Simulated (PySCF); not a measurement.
# CH6ClFOSi2: NMR shifts at several levels of theory

Aim: compute the NMR shifts of CH6ClFOSi2 (`F[Si@H](CCl)O[SiH3]`) at several levels, and see how far they spread and what each costs.

Programs: PySCF 2.14.0, with density-fitted response routines of our own. Each step states its level of theory. These are calculated values for one molecule in the gas phase, unless marked as measured. Atoms are numbered from 0 throughout.

### Step 1. Starting geometry

12 atoms, charge 0, multiplicity 1; geometry from: PBE0-D3(BJ)/def2-SVP.

Bonds of the start (Å): F0–Si1 1.62, Si1–C2 1.88, C2–Cl3 1.79, Si1–O4 1.63, O4–Si5 1.67, Si1–H6 1.48, C2–H7 1.10, C2–H8 1.10, Si5–H9 1.49, Si5–H10 1.49, Si5–H11 1.49.

### Step 2. NMR shieldings: HF/pcSseg-1

The job: settings as JSON, then the geometry in Å.

```
{"job": {"kind": "nmr", "xc": "HF", "basis": "pcSseg-1", "pop": false}, "charge": 0, "multiplicity": 1}
F      2.294617     1.442627    -0.769898
Si     1.771371     0.248521     0.192611
C      2.813608    -1.263832    -0.190966
Cl     2.146100    -2.632585     0.758524
O      0.206846    -0.061233    -0.161884
Si    -0.939600    -1.232606    -0.463158
H      1.919782     0.702193     1.593423
H      2.763212    -1.531542    -1.257098
H      3.871133    -1.141248     0.083327
H     -0.436088    -2.194267    -1.487234
H     -1.271687    -1.959622     0.794261
H     -2.153856    -0.545503    -0.984146
```

Method: GIAO HF/pcSseg-1 NMR shielding, non-relativistic, gas phase.

On the command line:

```bash
OMP_NUM_THREADS=1 python probes_run.py task.json out
```

This one command runs all jobs of the session in turn.

Log:

```text
final grid: 101856 points
cycle   1  E = -1252.9595015751  dE =  3.867e-01  |g| = 7.623e-01  |ddm| = 3.017e+00
cycle   2  E = -1253.0568659722  dE = -9.736e-02  |g| = 4.829e-01  |ddm| = 8.447e-01
cycle   3  E = -1253.0974121151  dE = -4.055e-02  |g| = 5.886e-02  |ddm| = 2.963e-01
cycle   4  E = -1253.0986876008  dE = -1.275e-03  |g| = 1.526e-02  |ddm| = 9.817e-02
cycle   5  E = -1253.0987571798  dE = -6.958e-05  |g| = 5.196e-03  |ddm| = 2.068e-02
cycle   6  E = -1253.0987651254  dE = -7.946e-06  |g| = 1.336e-03  |ddm| = 6.619e-03
cycle   7  E = -1253.0987660172  dE = -8.919e-07  |g| = 4.678e-04  |ddm| = 2.373e-03
cycle   8  E = -1253.0987661245  dE = -1.073e-07  |g| = 1.701e-04  |ddm| = 8.244e-04
cycle   9  E = -1253.0987661386  dE = -1.405e-08  |g| = 3.899e-05  |ddm| = 3.006e-04
cycle  10  E = -1253.0987661395  dE = -9.854e-10  |g| = 8.578e-06  |ddm| = 9.028e-05
converged SCF energy = -1253.0987661395

GIAO shielding tensors (ppm)
atom      isotropic    diamagn.    paramagn.     s11        s22        s33       span
  0 F      362.980     470.269    -107.288    308.397    368.208    412.336    103.939
  1 Si     430.409     873.430    -443.021    406.942    433.361    450.924     43.982
  2 C      162.790     253.734     -90.944    145.206    150.888    192.274     47.068
  3 Cl    1021.515    1146.600    -125.085    942.319   1015.636   1106.590    164.271
  4 O      315.626     401.989     -86.363    292.280    308.663    345.936     53.656
  5 Si     435.288     874.031    -438.743    405.193    416.118    484.553     79.360
  6 H       27.442      28.557      -1.115     24.196     24.675     33.454      9.258
  7 H       28.863      29.823      -0.960     24.120     26.898     35.571     11.451
  8 H       28.971      27.160       1.812     22.723     27.379     36.812     14.090
  9 H       27.188      28.891      -1.703     23.590     26.513     31.460      7.870
 10 H       27.128      28.571      -1.443     23.723     26.010     31.652      7.929
 11 H       27.210      28.748      -1.539     23.682     25.182     32.765      9.083
```

It took 7.6 s on 1 thread of Arm Neoverse V1, shared host; peak memory 0.93 GiB.

Shifts follow as δ = σ(reference) − σ, with reference shieldings (ppm) from runs at the same level and on the same kind of geometry: ¹H TMS 31.69, ¹³C TMS 190.8, ²⁹Si TMS 393.4, ¹⁹F CFCl3 246.4, ¹⁷O H2O 333.3, ³⁵Cl HCl 956. The references are single molecules in the gas phase, so shifts against H2O, NH3, PH3, H3PO4 or CFCl3 are not on the usual liquid scales and can be off by tens of ppm. Atoms listed in one row are averaged.

| atoms | environment | σ (ppm) | δ (ppm) |
| --- | --- | --- | --- |
| C2 | sp3 CH2 bonded to Cl and Si | 162.8 | 28.1 |
| H9, H10, H11 | hydrogen on a silicon bonded to O | 27.18 | 4.51 |
| H6 | hydrogen on a silicon bonded to C, F, O | 27.44 | 4.24 |
| H7 | hydrogen on an sp3 CH2 bonded to Cl and Si | 28.86 | 2.82 |
| H8 | hydrogen on an sp3 CH2 bonded to Cl and Si | 28.97 | 2.71 |
| F0 | fluorine bonded to Si | 363.0 | -116.6 |
| Si1 | silicon bonded to C, F, O, H | 430.4 | -37.0 |
| Si5 | silicon bonded to O, 3 H | 435.3 | -41.9 |
| Cl3 | chlorine bonded to C | 1022 | -66 |
| O4 | oxygen bonded to 2 Si | 315.6 | 17.7 |

### Step 3. NMR shieldings: LDA/pcSseg-1

Settings changed since step 2:

```diff
@@ -1,2 +1,2 @@
-{"job": {"kind": "nmr", "xc": "HF", "basis": "pcSseg-1", "pop": false}, "charge": 0, "multiplicity": 1}
+{"job": {"kind": "nmr", "xc": "LDA", "basis": "pcSseg-1", "pop": false}, "charge": 0, "multiplicity": 1}
 F      2.294617     1.442627    -0.769898
```

Method: GIAO LDA/pcSseg-1 NMR shielding, non-relativistic, gas phase.

Log:

```text
coarse grid: 11856 points
cycle   1  E = -1250.5369182202  dE =  4.384e-01  |g| = 9.930e-01  |ddm| = 3.228e+00
cycle   2  E = -1249.7529004751  dE =  7.840e-01  |g| = 2.247e+00  |ddm| = 2.644e+00
cycle   3  E = -1250.6907739842  dE = -9.379e-01  |g| = 2.474e-01  |ddm| = 2.204e+00
cycle   4  E = -1250.7014209169  dE = -1.065e-02  |g| = 1.379e-01  |ddm| = 3.113e-01
cycle   5  E = -1250.7042932634  dE = -2.872e-03  |g| = 4.547e-02  |ddm| = 1.094e-01
cycle   6  E = -1250.7046566118  dE = -3.633e-04  |g| = 9.619e-03  |ddm| = 4.715e-02
cycle   7  E = -1250.7046743938  dE = -1.778e-05  |g| = 3.072e-03  |ddm| = 1.068e-02
cycle   8  E = -1250.7046763793  dE = -1.986e-06  |g| = 1.180e-03  |ddm| = 3.334e-03
final grid: 101856 points
cycle   9  E = -1250.7165638602  dE = -1.610e-05  |g| = 2.728e-03  |ddm| = 1.140e-02
cycle  10  E = -1250.7165604909  dE =  3.369e-06  |g| = 5.234e-03  |ddm| = 6.105e-03
cycle  11  E = -1250.7165651457  dE = -4.655e-06  |g| = 6.758e-04  |ddm| = 3.994e-03
cycle  12  E = -1250.7165652374  dE = -9.169e-08  |g| = 1.648e-04  |ddm| = 7.297e-04
cycle  13  E = -1250.7165652412  dE = -3.750e-09  |g| = 7.911e-05  |ddm| = 1.631e-04
cycle  14  E = -1250.7165652424  dE = -1.231e-09  |g| = 1.636e-05  |ddm| = 6.734e-05
cycle  15  E = -1250.7165652424  dE = -4.275e-11  |g| = 3.227e-06  |ddm| = 1.597e-05
converged SCF energy = -1250.7165652424

GIAO shielding tensors (ppm)
atom      isotropic    diamagn.    paramagn.     s11        s22        s33       span
  0 F      301.185     468.205    -167.020    230.041    318.424    355.091    125.050
  1 Si     340.849     879.419    -538.571    327.949    344.709    349.888     21.939
  2 C      146.808     256.335    -109.528    126.292    133.835    180.296     54.004
  3 Cl     931.263    1146.615    -215.353    821.596    904.034   1068.157    246.561
  4 O      284.908     397.234    -112.326    239.211    275.499    340.015    100.804
  5 Si     351.013     879.447    -528.434    299.881    313.610    439.548    139.667
  6 H       25.603      28.072      -2.469     22.460     22.823     31.525      9.065
  7 H       27.838      29.561      -1.723     23.339     26.223     33.952     10.613
  8 H       28.008      26.854       1.153     22.030     26.774     35.220     13.190
  9 H       25.257      28.088      -2.831     21.705     24.331     29.736      8.031
 10 H       25.273      27.820      -2.547     21.991     24.020     29.807      7.816
 11 H       25.397      27.931      -2.534     21.924     23.610     30.657      8.732
```

Run time: 17 s. Hardware: 1 thread of Arm Neoverse V1, shared host; peak memory 0.93 GiB.

In short: δ C2 33.9, F0 -161.9, Si1 -22.5, Si5 -32.6, H9 5.52, H6 5.23 ppm (means over like atoms).

### Step 4. Shielding tensors: PBE/pcSseg-1

Settings changed since step 3:

```diff
@@ -1,2 +1,2 @@
-{"job": {"kind": "nmr", "xc": "LDA", "basis": "pcSseg-1", "pop": false}, "charge": 0, "multiplicity": 1}
+{"job": {"kind": "nmr", "xc": "PBE", "basis": "pcSseg-1", "pop": false}, "charge": 0, "multiplicity": 1}
 F      2.294617     1.442627    -0.769898
```

With the program's defaults for keys left out, this is: GIAO PBE/pcSseg-1 NMR shielding, non-relativistic, gas phase.

Log:

```text
coarse grid: 11856 points
cycle   1  E = -1255.0990096029  dE =  4.446e-01  |g| = 1.008e+00  |ddm| = 3.227e+00
cycle   2  E = -1254.3520614796  dE =  7.469e-01  |g| = 2.213e+00  |ddm| = 2.607e+00
cycle   3  E = -1255.2594261394  dE = -9.074e-01  |g| = 2.360e-01  |ddm| = 2.159e+00
cycle   4  E = -1255.2696274492  dE = -1.020e-02  |g| = 1.301e-01  |ddm| = 3.071e-01
cycle   5  E = -1255.2722329388  dE = -2.605e-03  |g| = 4.400e-02  |ddm| = 1.064e-01
cycle   6  E = -1255.2725827909  dE = -3.499e-04  |g| = 8.297e-03  |ddm| = 4.490e-02
cycle   7  E = -1255.2725966605  dE = -1.387e-05  |g| = 2.802e-03  |ddm| = 9.502e-03
cycle   8  E = -1255.2725983325  dE = -1.672e-06  |g| = 1.037e-03  |ddm| = 3.074e-03
final grid: 101856 points
cycle   9  E = -1255.3370846079  dE = -1.019e-05  |g| = 1.366e-02  |ddm| = 1.892e-02
cycle  10  E = -1255.3369651503  dE =  1.195e-04  |g| = 2.865e-02  |ddm| = 2.724e-02
cycle  11  E = -1255.3371159897  dE = -1.508e-04  |g| = 2.266e-03  |ddm| = 2.018e-02
cycle  12  E = -1255.3371169068  dE = -9.171e-07  |g| = 6.212e-04  |ddm| = 2.434e-03
cycle  13  E = -1255.3371169930  dE = -8.616e-08  |g| = 1.860e-04  |ddm| = 6.013e-04
cycle  14  E = -1255.3371170002  dE = -7.221e-09  |g| = 3.085e-05  |ddm| = 1.828e-04
cycle  15  E = -1255.3371170004  dE = -1.801e-10  |g| = 7.087e-06  |ddm| = 3.060e-05
converged SCF energy = -1255.3371170004

GIAO shielding tensors (ppm)
atom      isotropic    diamagn.    paramagn.     s11        s22        s33       span
  0 F      307.756     468.685    -160.928    238.861    321.495    362.913    124.051
  1 Si     364.004     879.065    -515.061    352.193    366.926    372.892     20.699
  2 C      147.264     255.735    -108.471    128.002    133.955    179.834     51.833
  3 Cl     924.655    1146.920    -222.265    807.671    892.116   1074.179    266.508
  4 O      286.062     398.046    -111.983    246.655    276.697    334.836     88.181
  5 Si     372.558     878.904    -506.346    327.569    340.328    449.777    122.208
  6 H       26.214      28.668      -2.453     23.094     23.475     32.074      8.980
  7 H       28.302      29.983      -1.681     23.883     26.674     34.349     10.467
  8 H       28.455      27.105       1.351     22.585     27.237     35.544     12.960
  9 H       25.894      28.678      -2.784     22.353     25.018     30.312      7.959
 10 H       25.902      28.423      -2.521     22.623     24.688     30.394      7.770
 11 H       26.034      28.569      -2.535     22.575     24.233     31.293      8.718
```

It took 20 s on 1 thread of Arm Neoverse V1, shared host; peak memory 0.93 GiB.

This run: δ C2 32.8, F0 -163.0, Si1 -29.4, Si5 -37.9, H9 5.25, H6 4.98 ppm (means over like atoms).

### Step 5. Shielding tensors: BLYP/pcSseg-1

Settings changed since step 4:

```diff
@@ -1,2 +1,2 @@
-{"job": {"kind": "nmr", "xc": "PBE", "basis": "pcSseg-1", "pop": false}, "charge": 0, "multiplicity": 1}
+{"job": {"kind": "nmr", "xc": "BLYP", "basis": "pcSseg-1", "pop": false}, "charge": 0, "multiplicity": 1}
 F      2.294617     1.442627    -0.769898
```

Method: GIAO BLYP/pcSseg-1 NMR shielding, non-relativistic, gas phase.

Log:

```text
coarse grid: 11856 points
cycle   1  E = -1255.7493106037  dE =  4.558e-01  |g| = 1.097e+00  |ddm| = 3.235e+00
cycle   2  E = -1254.8424135268  dE =  9.069e-01  |g| = 2.425e+00  |ddm| = 2.872e+00
cycle   3  E = -1255.9349656059  dE = -1.093e+00  |g| = 2.654e-01  |ddm| = 2.423e+00
cycle   4  E = -1255.9476721993  dE = -1.271e-02  |g| = 1.527e-01  |ddm| = 3.550e-01
cycle   5  E = -1255.9512800491  dE = -3.608e-03  |g| = 5.155e-02  |ddm| = 1.233e-01
cycle   6  E = -1255.9517525969  dE = -4.725e-04  |g| = 9.931e-03  |ddm| = 5.184e-02
cycle   7  E = -1255.9517725053  dE = -1.991e-05  |g| = 3.236e-03  |ddm| = 1.147e-02
cycle   8  E = -1255.9517747070  dE = -2.202e-06  |g| = 1.244e-03  |ddm| = 3.582e-03
final grid: 101856 points
cycle   9  E = -1256.0116303215  dE = -1.654e-05  |g| = 6.653e-03  |ddm| = 1.540e-02
cycle  10  E = -1256.0116043518  dE =  2.597e-05  |g| = 1.357e-02  |ddm| = 1.254e-02
cycle  11  E = -1256.0116377241  dE = -3.337e-05  |g| = 1.262e-03  |ddm| = 9.368e-03
cycle  12  E = -1256.0116380316  dE = -3.075e-07  |g| = 3.732e-04  |ddm| = 1.446e-03
cycle  13  E = -1256.0116380576  dE = -2.606e-08  |g| = 1.166e-04  |ddm| = 3.528e-04
cycle  14  E = -1256.0116380601  dE = -2.445e-09  |g| = 1.870e-05  |ddm| = 9.797e-05
cycle  15  E = -1256.0116380602  dE = -6.412e-11  |g| = 6.005e-06  |ddm| = 2.091e-05
converged SCF energy = -1256.0116380602

GIAO shielding tensors (ppm)
atom      isotropic    diamagn.    paramagn.     s11        s22        s33       span
  0 F      309.050     469.462    -160.411    240.632    319.224    367.295    126.662
  1 Si     360.540     878.769    -518.230    348.151    364.069    369.399     21.248
  2 C      141.403     254.651    -113.248    121.537    127.935    174.739     53.203
  3 Cl     912.034    1147.300    -235.267    787.527    874.660   1073.914    286.387
  4 O      283.020     398.881    -115.861    247.031    272.799    329.231     82.200
  5 Si     368.560     878.512    -509.951    325.898    338.811    440.972    115.074
  6 H       26.528      29.048      -2.521     23.426     23.790     32.367      8.941
  7 H       28.482      30.191      -1.709     24.143     26.940     34.361     10.218
  8 H       28.635      27.113       1.522     22.874     27.517     35.514     12.639
  9 H       26.217      29.029      -2.813     22.689     25.370     30.591      7.902
 10 H       26.222      28.785      -2.562     22.958     25.037     30.671      7.712
 11 H       26.357      28.890      -2.533     22.912     24.555     31.604      8.693
```

Wall time 20 s (1 thread of Arm Neoverse V1, shared host); peak memory 0.93 GiB.

This run: δ C2 33.9, F0 -163.6, Si1 -37.1, Si5 -45.1, H9 5.10, H6 4.83 ppm (means over like atoms).

### Step 6. Nuclear shieldings: BP86/pcSseg-1

Settings changed since step 5:

```diff
@@ -1,2 +1,2 @@
-{"job": {"kind": "nmr", "xc": "BLYP", "basis": "pcSseg-1", "pop": false}, "charge": 0, "multiplicity": 1}
+{"job": {"kind": "nmr", "xc": "BP86", "basis": "pcSseg-1", "pop": false}, "charge": 0, "multiplicity": 1}
 F      2.294617     1.442627    -0.769898
```

Level: GIAO BP86/pcSseg-1 NMR shielding, non-relativistic, gas phase.

Log:

```text
coarse grid: 11856 points
cycle   1  E = -1255.9175751347  dE =  4.433e-01  |g| = 1.017e+00  |ddm| = 3.225e+00
cycle   2  E = -1255.1716773330  dE =  7.459e-01  |g| = 2.219e+00  |ddm| = 2.538e+00
cycle   3  E = -1256.0806844964  dE = -9.090e-01  |g| = 2.310e-01  |ddm| = 2.094e+00
cycle   4  E = -1256.0905005661  dE = -9.816e-03  |g| = 1.287e-01  |ddm| = 3.033e-01
cycle   5  E = -1256.0930527282  dE = -2.552e-03  |g| = 4.350e-02  |ddm| = 1.026e-01
cycle   6  E = -1256.0933877158  dE = -3.350e-04  |g| = 8.358e-03  |ddm| = 4.310e-02
cycle   7  E = -1256.0934017250  dE = -1.401e-05  |g| = 2.798e-03  |ddm| = 9.484e-03
cycle   8  E = -1256.0934032993  dE = -1.574e-06  |g| = 1.077e-03  |ddm| = 3.115e-03
final grid: 101856 points
cycle   9  E = -1256.1575379388  dE = -1.707e-05  |g| = 1.040e-02  |ddm| = 1.698e-02
cycle  10  E = -1256.1574825370  dE =  5.540e-05  |g| = 2.051e-02  |ddm| = 1.993e-02
cycle  11  E = -1256.1575528838  dE = -7.035e-05  |g| = 2.254e-03  |ddm| = 1.464e-02
cycle  12  E = -1256.1575536635  dE = -7.797e-07  |g| = 5.745e-04  |ddm| = 2.157e-03
cycle  13  E = -1256.1575537298  dE = -6.625e-08  |g| = 1.545e-04  |ddm| = 5.775e-04
cycle  14  E = -1256.1575537346  dE = -4.798e-09  |g| = 2.738e-05  |ddm| = 1.368e-04
cycle  15  E = -1256.1575537347  dE = -1.437e-10  |g| = 4.371e-06  |ddm| = 2.484e-05
converged SCF energy = -1256.1575537347

GIAO shielding tensors (ppm)
atom      isotropic    diamagn.    paramagn.     s11        s22        s33       span
  0 F      310.085     468.790    -158.705    241.889    323.050    365.316    123.427
  1 Si     364.132     879.071    -514.939    351.861    367.438    373.096     21.235
  2 C      146.608     256.022    -109.414    126.998    133.363    179.463     52.465
  3 Cl     925.388    1147.061    -221.674    809.051    893.159   1073.953    264.902
  4 O      286.352     398.207    -111.855    248.540    276.699    333.818     85.278
  5 Si     371.528     878.831    -507.303    327.674    340.104    446.805    119.132
  6 H       26.297      28.764      -2.467     23.175     23.564     32.153      8.978
  7 H       28.354      30.041      -1.687     23.945     26.726     34.390     10.445
  8 H       28.507      27.106       1.401     22.658     27.287     35.575     12.916
  9 H       25.997      28.752      -2.755     22.456     25.142     30.394      7.938
 10 H       26.007      28.495      -2.488     22.727     24.799     30.494      7.766
 11 H       26.140      28.638      -2.498     22.675     24.335     31.411      8.735
```

Wall time 20 s (1 thread of Arm Neoverse V1, shared host); peak memory 0.93 GiB.

This run: δ C2 33.1, F0 -165.3, Si1 -30.2, Si5 -37.6, H9 5.22, H6 4.97 ppm (means over like atoms).

### Step 7. NMR shieldings: OPBE/pcSseg-1

Settings changed since step 6:

```diff
@@ -1,2 +1,2 @@
-{"job": {"kind": "nmr", "xc": "BP86", "basis": "pcSseg-1", "pop": false}, "charge": 0, "multiplicity": 1}
+{"job": {"kind": "nmr", "xc": "OPBE", "basis": "pcSseg-1", "pop": false}, "charge": 0, "multiplicity": 1}
 F      2.294617     1.442627    -0.769898
```

Method: GIAO OPBE/pcSseg-1 NMR shielding, non-relativistic, gas phase.

Log:

```text
coarse grid: 11856 points
cycle   1  E = -1255.6053573197  dE =  4.112e-01  |g| = 9.435e-01  |ddm| = 3.233e+00
cycle   2  E = -1255.0450690923  dE =  5.603e-01  |g| = 1.954e+00  |ddm| = 2.324e+00
cycle   3  E = -1255.7538642484  dE = -7.088e-01  |g| = 1.844e-01  |ddm| = 1.841e+00
cycle   4  E = -1255.7605005873  dE = -6.636e-03  |g| = 9.923e-02  |ddm| = 2.491e-01
cycle   5  E = -1255.7620849475  dE = -1.584e-03  |g| = 3.430e-02  |ddm| = 8.279e-02
cycle   6  E = -1255.7622989724  dE = -2.140e-04  |g| = 6.220e-03  |ddm| = 3.412e-02
cycle   7  E = -1255.7623070956  dE = -8.123e-06  |g| = 1.975e-03  |ddm| = 6.944e-03
final grid: 101856 points
cycle   8  E = -1255.8173794048  dE = -7.752e-05  |g| = 3.485e-02  |ddm| = 5.142e-02
cycle   9  E = -1255.8168739380  dE =  5.055e-04  |g| = 6.313e-02  |ddm| = 6.400e-02
cycle  10  E = -1255.8175495781  dE = -6.756e-04  |g| = 7.788e-03  |ddm| = 4.601e-02
cycle  11  E = -1255.8175598865  dE = -1.031e-05  |g| = 1.766e-03  |ddm| = 7.333e-03
cycle  12  E = -1255.8175604404  dE = -5.539e-07  |g| = 4.463e-04  |ddm| = 1.496e-03
cycle  13  E = -1255.8175604781  dE = -3.778e-08  |g| = 7.268e-05  |ddm| = 4.269e-04
cycle  14  E = -1255.8175604791  dE = -9.331e-10  |g| = 1.701e-05  |ddm| = 7.689e-05
converged SCF energy = -1255.8175604791

GIAO shielding tensors (ppm)
atom      isotropic    diamagn.    paramagn.     s11        s22        s33       span
  0 F      317.686     468.257    -150.571    252.114    332.472    368.471    116.356
  1 Si     387.634     879.327    -491.692    376.294    390.355    396.254     19.961
  2 C      153.799     256.236    -102.437    135.694    140.143    185.562     49.868
  3 Cl     932.045    1147.383    -215.339    815.572    898.678   1081.885    266.313
  4 O      292.598     398.075    -105.477    255.792    284.452    337.550     81.758
  5 Si     393.825     879.218    -485.393    351.935    363.425    466.115    114.179
  6 H       26.321      28.627      -2.307     23.206     23.655     32.101      8.895
  7 H       28.334      29.842      -1.508     23.925     26.563     34.516     10.591
  8 H       28.480      27.025       1.455     22.607     27.123     35.710     13.103
  9 H       26.018      28.661      -2.643     22.491     25.182     30.382      7.891
 10 H       26.018      28.417      -2.398     22.744     24.830     30.481      7.737
 11 H       26.148      28.634      -2.486     22.706     24.349     31.388      8.682
```

Run time: 19 s. Hardware: 1 thread of Arm Neoverse V1, shared host; peak memory 0.93 GiB.

Key values: δ C2 31.3, F0 -161.7, Si1 -27.3, Si5 -33.5, H9 5.17, H6 4.91 ppm (means over like atoms).

(Part 1 of 2 ends here.)
